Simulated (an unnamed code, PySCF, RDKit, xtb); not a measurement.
# Isomers of CH9N3Ti, a sample narrowed down

Which of a sample of isomers of CH9N3Ti is the most stable in the gas at 298.15 K, and what are its properties? The sample is small against all isomers, and the most stable one of this formula need not be in it. One structure proposed beforehand is put among the starts (marked given), to see whether the search confirms or beats it.

Plan: many cheap relaxations first (GFN2-xTB), then density-functional screening, relaxation at PBE0-D4/def2-SVP, vibrations (at GFN2-xTB) and a final energy. The numbers are computed, not measured.

1 further run of the same task is left out (it didn't finish).

## Step 1: Candidates

Isomers were drawn by moving bonds and hydrogen atoms under normal valences; this is a sample, not all of them. O–O, O–halogen and N–halogen bonds and N–N–N chains are not drawn. That gives 1 candidate.

```csv
label,SMILES,spin
c493,[CH3][Ti]([NH2])([NH2])[NH2],singlet
```

Candidates are built by distance geometry, with a force field where one applies, in up to four conformers (letters a to d). 6 more come from a given structure, shaken or with two atoms exchanged.

## Step 2: First filter: tight binding

All 8 starts are relaxed the same way. One of them, c308 (given structure shaken), in full:

Contents of start.xyz:

```xyz
14
c308
C     -1.275961     1.317203    -0.089753
N      1.378836     0.976902     1.576956
N      0.158618    -1.912198     0.433043
N      1.704016    -0.579375    -1.920921
Ti     0.328042    -0.162983     0.121247
H     -2.002384     0.287584    -0.604148
H     -1.587448     0.875684     1.054869
H     -1.617247     1.634440    -1.287562
H      1.240996     0.627198     2.857073
H      1.878439     1.666366     1.674962
H     -1.306752    -2.724842    -0.587946
H     -0.603750    -2.048644     1.351845
H      0.369908    -0.031030    -2.646837
H      1.495645    -1.198022    -1.291159
```

The run is started by

```bash
$ xtb start.xyz --gfn 2 --opt
```

Standard output (excerpt; [...] marks lines left out):

```text
* xtb version 6.7.1
[...]
          :  # basis functions                  35          :
[...]
          :  # electrons                        32          :
[...]
          :  Hamiltonian                  GFN2-xTB          :
[...]
          :  net charge                          0          :
          :  unpaired electrons                  0          :
[...]
   *** convergence criteria satisfied after 27 iterations ***
[...]
   *** GEOMETRY OPTIMIZATION CONVERGED AFTER 44 ITERATIONS ***
[...]
   *** convergence criteria satisfied after 3 iterations ***
[...]
         ::                     SUMMARY                     ::
         :::::::::::::::::::::::::::::::::::::::::::::::::::::
         :: total energy             -17.064245581061 Eh    ::
         :: gradient norm              0.000317488178 Eh/a0 ::
         :: HOMO-LUMO gap              2.616909101457 eV    ::
         ::.................................................::
         :: SCC energy               -17.259609249910 Eh    ::
         :: -> isotropic ES            0.066676537524 Eh    ::
         :: -> anisotropic ES          0.012032318498 Eh    ::
         :: -> anisotropic XC          0.009251816725 Eh    ::
         :: -> dispersion             -0.006895495936 Eh    ::
         :: repulsion energy           0.195363668849 Eh    ::
         :: add. restraining           0.000000000000 Eh    ::
         :: total charge              -0.000000000000 e     ::
         :::::::::::::::::::::::::::::::::::::::::::::::::::::
[...]
        16        2.0000           -0.3360679              -9.1449 (HOMO)
        17                         -0.2398983              -6.5280 (LUMO)
[...]
          | TOTAL ENERGY              -17.064245581061 Eh   |
          | GRADIENT NORM               0.000317488178 Eh/α |
          | HOMO-LUMO GAP               2.616909101457 eV   |
           -------------------------------------------------
[...]
```

Hardware: 2 threads of Arm Neoverse V1, shared host.

## Step 3: What the search left

8 of the 8 relaxations converged; the search merged 3 into others by its test of bonds and energy. 5 distinct structures remain:

| label | start | SMILES after | spin | energy (kcal/mol) |
| --- | --- | --- | --- | --- |
| c213 | altered | [NH2][C]([NH2])([NH2])[TiH3] ‡ | triplet | 0.0 |
| c493b | drawn | [CH3][Ti]([NH2])([NH2])[NH2] | singlet | 8.1 |
| c308 | altered | [CH3][Ti]([NH2])([NH2])[NH2] | singlet | 8.4 |
| c380 | altered | [CH2][Ti]([NH2])([NH2])[NH3] ‡ | singlet | 65.6 |
| c096 | altered | [CH3][Ti]([NH2])([NH2])[NH2] | triplet | 69.6 |

‡ marks the bonded skeleton alone, with all bonds drawn single: no Lewis structure was assigned that passes a check against the bond lengths.

GFN2-xTB has no spin polarisation, so it can't rank spin states and is rough for open shells.

## Step 4: Single points on the low minima

A choice of the minima (the low ones first, few conformers of a pattern, up to a cap) and the lowest that fell apart get a single point at r2SCAN-D4/def2-SVP on the tight-binding geometry, and one at HF/STO-3G for comparison. Some singlets are also tried as triplets at the same geometry (label ending in t). The first, c493b:

Contents of input.yaml:

```yaml
basis:
  gaussian:
    orbitals: def2-SVP
crystal:
  periodic: [false, false, false]
  atoms:
    - {symbol: C, position_ang: [0.107952, 0.159240, -1.176490]}
    - {symbol: "N", position_ang: [2.765838, -0.434100, 0.327054]}
    - {symbol: N, position_ang: [0.924833, -2.783256, -0.606393]}
    - {symbol: "N", position_ang: [2.497683, -1.095139, -2.718017]}
    - {symbol: Ti, position_ang: [1.719004, -1.155313, -1.030169]}
    - {symbol: H, position_ang: [0.444116, 1.174483, -1.427557]}
    - {symbol: H, position_ang: [-0.594401, -0.164235, -1.957254]}
    - {symbol: H, position_ang: [-0.446215, 0.214073, -0.229419]}
    - {symbol: H, position_ang: [3.312313, 0.425300, 0.238012]}
    - {symbol: H, position_ang: [2.870566, -0.783163, 1.281296]}
    - {symbol: H, position_ang: [0.753436, -3.569832, -1.233710]}
    - {symbol: H, position_ang: [0.490023, -2.989913, 0.295105]}
    - {symbol: H, position_ang: [3.392530, -0.674277, -2.971671]}
    - {symbol: H, position_ang: [2.046290, -1.428401, -3.572217]}
hamiltonian:
  xc: r2scan
  dispersion: d4
scf:
  lower_state_search: "off"
output: {orbitals: {seedname: orbitals}}
```

The run is started by

```bash
$ dft run input.yaml --threads 2 --pin off --max-ram 6090MiB --events-out events.jsonl --progress --plain --runs-dir runs
```

Standard output (excerpt; [...] marks lines left out):

```text
Warning: RAYON_NUM_THREADS=2 ignored (pool sized by the plan → 2); use --threads N
Functional definition: r2SCAN
  name "r2SCAN"
[...]
1576 factors; their error is unknown
[...]
mean field -28760.44283808 eV, -1056.9267797710 hartree, gradient 1.5e-6 eV, S^2 0.000000; 0 other end points of the search recorded, 0 dependent functions left out
reference -28760.44285833 eV, -1056.9267805153 hartree; 29, 29 occupied and 103, 103 virtual orbitals, 1576 factors
Total energy: -28760.52242766 eV, -1056.9297046341 hartree
Checks for a lower state left out: stability, starts, cluster_reference, orbital_swaps, neighbouring_geometries, increment
```

It took 3.9 s on 2 threads of Arm Neoverse V1, shared host; peak memory 0.18 GiB.

Relative energies in kcal/mol, each column from its lowest structure that stays in one piece:

| label | SMILES | spin | GFN2-xTB | HF/STO-3G | r2SCAN-D4/def2-SVP |
| --- | --- | --- | --- | --- | --- |
| c493b | [CH3][Ti]([NH2])([NH2])[NH2] | singlet | 8.1 | 1.0 | 0.0 |
| c308 | [CH3][Ti]([NH2])([NH2])[NH2] | singlet | 8.4 | 0.0 | 1.0 |
| c380 | [CH2][Ti]([NH2])([NH2])[NH3] ‡ | singlet | 65.6 | 101.8 | 37.1 |
| c380t | [CH2][Ti]([NH2])([NH2])[NH3] ‡ | triplet | – | – | 86.2 |
| c493bt | [CH3][Ti]([NH2])([NH2])[NH2] | triplet | – | – | 98.1 |
| c213 | [NH2][C]([NH2])([NH2])[TiH3] ‡ | triplet | 0.0 | 230.6 | 144.1 |

‡ marks the bonded skeleton alone, with all bonds drawn single: no Lewis structure was assigned that passes a check against the bond lengths.

## Step 5: Refinement at PBE0-D4/def2-SVP

3 candidates are relaxed at PBE0-D4/def2-SVP (chosen among the lowest in one piece). The first, c493b:

Changes to input.yaml since step 4:

```diff
@@ -1,4 +1 @@
-basis:
-  gaussian:
-    orbitals: def2-SVP
 crystal:
@@ -9,3 +6,3 @@
     - {symbol: N, position_ang: [0.924833, -2.783256, -0.606393]}
-    - {symbol: "N", position_ang: [2.497683, -1.095139, -2.718017]}
+    - {symbol: N, position_ang: [2.497683, -1.095139, -2.718017]}
     - {symbol: Ti, position_ang: [1.719004, -1.155313, -1.030169]}
@@ -20,7 +17,13 @@
     - {symbol: H, position_ang: [2.046290, -1.428401, -3.572217]}
+basis:
+  gaussian:
+    orbitals: def2-SVP
 hamiltonian:
-  xc: r2scan
+  xc: pbe0
   dispersion: d4
+magnetization:
+  spin_polarized: false
+relax:
+  f_tol: 0.006
 scf:
-  lower_state_search: "off"
-output: {orbitals: {seedname: orbitals}}
+  lower_state_search: off
```

The run is started by

```bash
$ dft run input.yaml --threads 2 --pin off --max-ram 6090MiB --events-out events.jsonl --progress --plain --runs-dir runs
```

Standard output:

```text
Warning: RAYON_NUM_THREADS=2 ignored (pool sized by the plan → 2); use --threads N
The last accepted step is kept in runs//last_step.txt (removed where the run ends without a failure and the disk answers)
Functional definition: PBE0
  name "PBE0"
  parameter a = 0.25
  parameter kappa = 0.804
  parameter beta = 0.06672455060314922
  exchange = (1 - a)*pbe_x(kappa = kappa, mu = beta*pi^2/3) + a*exact_x
  correlation = pbe_c(beta = beta)
these checks for a lower state are left out or cut short: stability, starts, cluster_reference, orbital_swaps, neighbouring_geometries, increment
1547 factors; integrals over basis functions are off by at most 3.1e-4 eV
mean field evaluation 1: about -28729.8073 eV, gradient 1.0e2 eV
mean field evaluation 2: about -28521.8522 eV, gradient 3.5e2 eV
mean field evaluation 4: about -28749.4328 eV, gradient 3.3e1 eV
mean field evaluation 8: about -28751.9376 eV, gradient 3.5e-1 eV
mean field evaluation 16: about -28751.9379 eV, gradient 1.0e-4 eV
mean field -28751.93794171 eV, -1056.6142305943 hartree, gradient 3.8e-6 eV, S^2 0.000000; 0 other end points of the search recorded, 0 dependent functions left out
the calculation of the forces begins
reference -28751.93798980 eV, -1056.6142323616 hartree; 29, 29 occupied and 103, 103 virtual orbitals, 1547 factors
relax step   1: F+E_penalty+E_count = -28752.19757624 eV  Δ(F+E_penalty+E_count) = +0.000e0 eV  max|allowed force component| = 4.924e-1 eV/Å  Δτ_max = 0.0000 Å  (17 SCF iters, accepted)
these checks for a lower state are left out or cut short: stability, starts, cluster_reference, orbital_swaps, neighbouring_geometries, increment
1547 factors; integrals over basis functions are off by at most 3.3e-4 eV
mean field -28751.96159051 eV, -1056.6150996715 hartree, gradient 1.5e-6 eV, S^2 0.000000; 0 other end points of the search recorded, 0 dependent functions left out
the calculation of the forces begins
reference -28751.96163905 eV, -1056.6151014557 hartree; 29, 29 occupied and 103, 103 virtual orbitals, 1547 factors
relax step   2: F+E_penalty+E_count = -28752.21980352 eV  Δ(F+E_penalty+E_count) = -2.223e-2 eV  max|allowed force component| = 2.082e-1 eV/Å  Δτ_max = 0.0591 Å  (23 SCF iters, accepted)
these checks for a lower state are left out or cut short: stability, starts, cluster_reference, orbital_swaps, neighbouring_geometries, increment
1547 factors; integrals over basis functions are off by at most 3.4e-4 eV
mean field evaluation 32: about -28751.9773 eV, gradient 3.0e-3 eV
mean field -28751.97727362 eV, -1056.6156760152 hartree, gradient 3.5e-6 eV, S^2 0.000000; 0 other end points of the search recorded, 0 dependent functions left out
the calculation of the forces begins
reference -28751.97732058 eV, -1056.6156777412 hartree; 29, 29 occupied and 103, 103 virtual orbitals, 1547 factors
relax step   3: F+E_penalty+E_count = -28752.23403129 eV  Δ(F+E_penalty+E_count) = -1.423e-2 eV  max|allowed force component| = 2.812e-1 eV/Å  Δτ_max = 0.1381 Å  (21 SCF iters, accepted)
[... 5 lines left out ...]
relax step   4: F+E_penalty+E_count = -28752.24443494 eV  Δ(F+E_penalty+E_count) = -1.040e-2 eV  max|allowed force component| = 1.372e-1 eV/Å  Δτ_max = 0.0827 Å  (22 SCF iters, accepted)
[... 5 lines left out ...]
relax step   5: F+E_penalty+E_count = -28752.24784577 eV  Δ(F+E_penalty+E_count) = -3.411e-3 eV  max|allowed force component| = 8.651e-2 eV/Å  Δτ_max = 0.0598 Å  (23 SCF iters, accepted)
[... 5 lines left out ...]
relax step   6: F+E_penalty+E_count = -28752.24877065 eV  Δ(F+E_penalty+E_count) = -9.249e-4 eV  max|allowed force component| = 3.027e-2 eV/Å  Δτ_max = 0.0120 Å  (23 SCF iters, accepted)
these checks for a lower state are left out or cut short: stability, starts, cluster_reference, orbital_swaps, neighbouring_geometries, increment
1547 factors; integrals over basis functions are off by at most 3.3e-4 eV
mean field -28751.99157465 eV, -1056.6162015684 hartree, gradient 1.8e-6 eV, S^2 0.000000; 0 other end points of the search recorded, 0 dependent functions left out
the calculation of the forces begins
reference -28751.99161864 eV, -1056.6162031851 hartree; 29, 29 occupied and 103, 103 virtual orbitals, 1547 factors
relax step   7: F+E_penalty+E_count = -28752.24891436 eV  Δ(F+E_penalty+E_count) = -1.437e-4 eV  max|allowed force component| = 5.937e-3 eV/Å  Δτ_max = 0.0083 Å  (17 SCF iters, accepted)
Total energy: -28752.24895836 eV, -1056.6256602453 hartree
Atom 0 at     0.044649     0.222569    -1.180152 Å, force    -0.000248    -0.000383     0.000717 eV/Å
Atom 1 at     2.797722    -0.464252     0.295126 Å, force     0.002581     0.002138     0.000654 eV/Å
Atom 2 at     0.962019    -2.782804    -0.590150 Å, force    -0.000769    -0.002158     0.003288 eV/Å
Atom 3 at     2.502369    -1.141114    -2.702354 Å, force    -0.000615    -0.001292    -0.002619 eV/Å
Atom 4 at     1.652544    -1.103758    -1.037322 Å, force    -0.005937     0.003915    -0.002178 eV/Å
Atom 5 at     0.404961     1.254217    -1.336877 Å, force    -0.000563    -0.001761     0.000550 eV/Å
Atom 6 at    -0.607843    -0.050252    -2.027828 Å, force     0.000949     0.001908     0.001235 eV/Å
Atom 7 at    -0.559203     0.201958    -0.256230 Å, force     0.000754    -0.000603    -0.001790 eV/Å
Atom 8 at     3.137390     0.495753     0.290811 Å, force     0.000549     0.000398     0.001528 eV/Å
Atom 9 at     3.106587    -0.934007     1.140992 Å, force     0.000808     0.000261     0.001415 eV/Å
Atom 10 at     1.054200    -3.658754    -1.095861 Å, force     0.000048    -0.001692    -0.000967 eV/Å
Atom 11 at     0.335951    -2.907725     0.203239 Å, force    -0.000481    -0.000816    -0.000240 eV/Å
Atom 12 at     3.469463    -0.923436    -2.923431 Å, force     0.001578    -0.000476    -0.000532 eV/Å
Atom 13 at     1.983158    -1.312931    -3.561396 Å, force     0.001348     0.000561    -0.001061 eV/Å
Dipole moment:     0.208714    -0.172028     0.018430 e Å
Checks for a lower state left out: stability, starts, cluster_reference, orbital_swaps, neighbouring_geometries, increment
```

It took 34 s on 2 threads of Arm Neoverse V1, shared host; peak memory 0.34 GiB.

Energy change by step (eV): 0.0000, -0.0222, -0.0365, -0.0469, -0.0503, -0.0512, -0.0513.

After the run. Bond lengths: C1–Ti5 2.089 Å, N2–Ti5 1.870 Å, N3–Ti5 1.870 Å, N4–Ti5 1.870 Å, C1–H6 1.104 Å, C1–H7 1.104 Å, C1–H8 1.104 Å, N2–H9 1.018 Å, N2–H10 1.016 Å, N3–H11 1.016 Å, N3–H12 1.018 Å, N4–H13 1.016 Å, N4–H14 1.018 Å. Some angles: C1–Ti5–N2 107.6°, C1–Ti5–N3 107.6°, C1–Ti5–N4 107.6°, N2–Ti5–N3 111.3°, N2–Ti5–N4 111.3°, N3–Ti5–N4 111.3°, Ti5–C1–H6 110.6°, Ti5–C1–H7 110.5°, Ti5–C1–H8 110.6°, Ti5–N2–H9 121.6°.

(Part 1 of 3 ends here.)
